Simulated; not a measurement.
# CH2AlN (AlH2(CN)): HSE06/STO-3G

What is the electronic atomisation energy of CH2AlN (AlH2(CN)) at HSE06/STO-3G? 

The calculation is run with an electronic-structure code.

65 further runs of the same task are left out: 13 that didn't finish, 52 set aside as unsound or not needed.

### Step 1. The molecule

The species is CH2AlN (5 atoms), meant as a singlet with charge 0. SMILES: `[H][Al]([H])[C]#N`. Geometry: a GFN2-xTB relaxation, a rough one for these elements and not checked as a minimum.

Bond lengths: Al1–C4 1.977 Å, C4–N5 1.154 Å, Al1–H2 1.545 Å, Al1–H3 1.546 Å. Angles: Al1–C4–N5 179.7°, H2–Al1–C4 120.1°, H3–Al1–C4 120.4°, H2–Al1–H3 119.5°.

### Step 2. A single-point energy at HSE06/STO-3G

The input, run.yaml:

```yaml
crystal:
  periodic: [false, false, false]
  atoms:
    - {symbol: Al, position_ang: [0.353320, 0.616070, 0.007940]}
    - {symbol: H, position_ang: [1.897570, 0.618400, 0.058740]}
    - {symbol: H, position_ang: [-0.410240, 1.959830, -0.023840]}
    - {symbol: C, position_ang: [-0.634730, -1.095760, -0.014750]}
    - {symbol: "N", position_ang: [-1.205910, -2.098530, -0.028080]}
basis:
  gaussian:
    orbitals: STO-3G
hamiltonian:
  xc: hse06
accuracy: high
```

Launch:

```console
dft run run.yaml --threads 1 --pin off --max-ram 2610MiB --events-out events.jsonl --progress --plain --runs-dir runs
```

Log:

```text
Warning: RAYON_NUM_THREADS=1 ignored (pool sized by the plan → 1); use --threads N
Functional definition: HSE06
  name "HSE06"
  parameter a = 0.25
  parameter omega = 0.11/bohr
  exchange = pbe_x - a*pbe_x_sr(omega) + a*exact_x_sr(omega)
  correlation = pbe_c
373 factors; integrals over basis functions are off by at most 2.4e-9 eV
61 factors; integrals over basis functions are off by at most 1.0e-9 eV
mean field evaluation 1: about -9034.7707 eV, gradient 3.1e1 eV
mean field evaluation 2: about -9027.2608 eV, gradient 6.2e1 eV
mean field evaluation 4: about -9037.5350 eV, gradient 4.3e-1 eV
mean field evaluation 8: about -9037.4651 eV, gradient 5.2e-3 eV
mean field evaluation 16: about -9037.4651 eV, gradient 3.0e-9 eV
mean field -9037.46508426 eV, -332.1207160326 hartree, gradient 3.7e-9 eV, S^2 0.000000; 0 other end points of the search recorded, 0 dependent functions left out
reference -9037.46508596 eV, -332.1207160952 hartree; 14, 14 occupied and 7, 7 virtual orbitals, 373 factors
Total energy: -9037.46508596 eV, -332.1207160952 hartree
```

Run time: 1.4 s. Hardware: 1 thread of Arm Neoverse V1, shared host; peak memory 0.097 GiB.

### Step 3. The Al atom, same level

The input, molecule.yaml:

```yaml
crystal:
  periodic: [false, false, false]
  atoms:
    - {symbol: Al, position_ang: [0.000000, 0.000000, 0.000000]}
basis:
  gaussian:
    orbitals: STO-3G
hamiltonian:
  xc: {name: HSE06}
magnetization:
  spin_polarized: true
  initial_magnetization: 1
total_charge: 0
accuracy: high
```

Run the same way, it converges to -239.20137 Eh (log not shown).

### Step 4. The C atom, same level

The input, molecule.yaml:

```yaml
crystal:
  periodic: [false, false, false]
  atoms:
    - {symbol: C, position_ang: [0.000000, 0.000000, 0.000000]}
basis:
  gaussian:
    orbitals: STO-3G
total_charge: 0
magnetization:
  spin_polarized: true
  initial_magnetization: 2
hamiltonian:
  xc: hse06
accuracy: high
```

Run the same way, it converges to -37.30100 Eh (log not shown).

### Step 5. The H atom

The input, input.yaml:

```yaml
crystal:
  periodic: [false, false, false]
  atoms:
    - symbol: H
      position_ang: [0.000000, 0.000000, 0.000000]
basis:
  gaussian:
    orbitals: STO-3G
hamiltonian:
  xc: {name: HSE06}
accuracy: high
magnetization:
  spin_polarized: true
  initial_magnetization: 1
```

Launch:

```console
dft run input.yaml --threads 1 --pin off --max-ram 2610MiB --events-out events.jsonl --progress --plain --runs-dir runs
```

Log:

```text
Warning: RAYON_NUM_THREADS=1 ignored (pool sized by the plan → 1); use --threads N
[... 6 set-up lines as earlier in the session ...]
1 factors; integrals over basis functions are off by at most 4.6e-10 eV
1 factors; integrals over basis functions are off by at most 1.8e-10 eV
mean field evaluation 1: about -12.6861 eV, gradient 0.0e0 eV
mean field evaluation 2: about -12.6860 eV, gradient 0.0e0 eV
mean field -12.68600353 eV, -0.4662020310 hartree, gradient 0.0e0 eV, S^2 0.750000; 0 other end points of the search recorded, 0 dependent functions left out
reference -12.68600463 eV, -0.4662020713 hartree; 1, 0 occupied and 0, 1 virtual orbitals, 1 factors
Total energy: -12.68600463 eV, -0.4662020713 hartree
```

Wall time 0.14 s (1 thread of Arm Neoverse V1, shared host).

### Step 6. The N atom, same level

The input, job.yaml:

```yaml
crystal:
  periodic: [false, false, false]
  atoms:
    - {symbol: "N", position_ang: [0.000000, 0.000000, 0.000000]}
basis:
  gaussian:
    orbitals: STO-3G
magnetization:
  spin_polarized: true
  initial_magnetization: 3
hamiltonian:
  xc: {name: HSE06}
accuracy: high
```

Run the same way, it converges to -53.83615 Eh (log not shown).

### Step 7. Outcome

At HSE06/STO-3G:

| quantity | value |
| --- | --- |
| molecule: total energy | -332.12072 Eh |
| Al atom: total energy | -239.20137 Eh |
| Al atom: ⟨S²⟩ | 0.750 |
| C atom: total energy | -37.30100 Eh |
| C atom: ⟨S²⟩ | 2.000 |
| H atom: total energy | -0.46620 Eh |
| H atom: ⟨S²⟩ | 0.750 |
| N atom: total energy | -53.83615 Eh |
| N atom: ⟨S²⟩ | 3.750 |
| electronic atomisation energy | 23.124 eV |

**Reading.** Taking the molecule apart into free atoms costs 23.12 eV (533 kcal/mol), before zero-point energy and without spin-orbit coupling. In a minimal basis such a difference can be off by several eV, whatever the method.
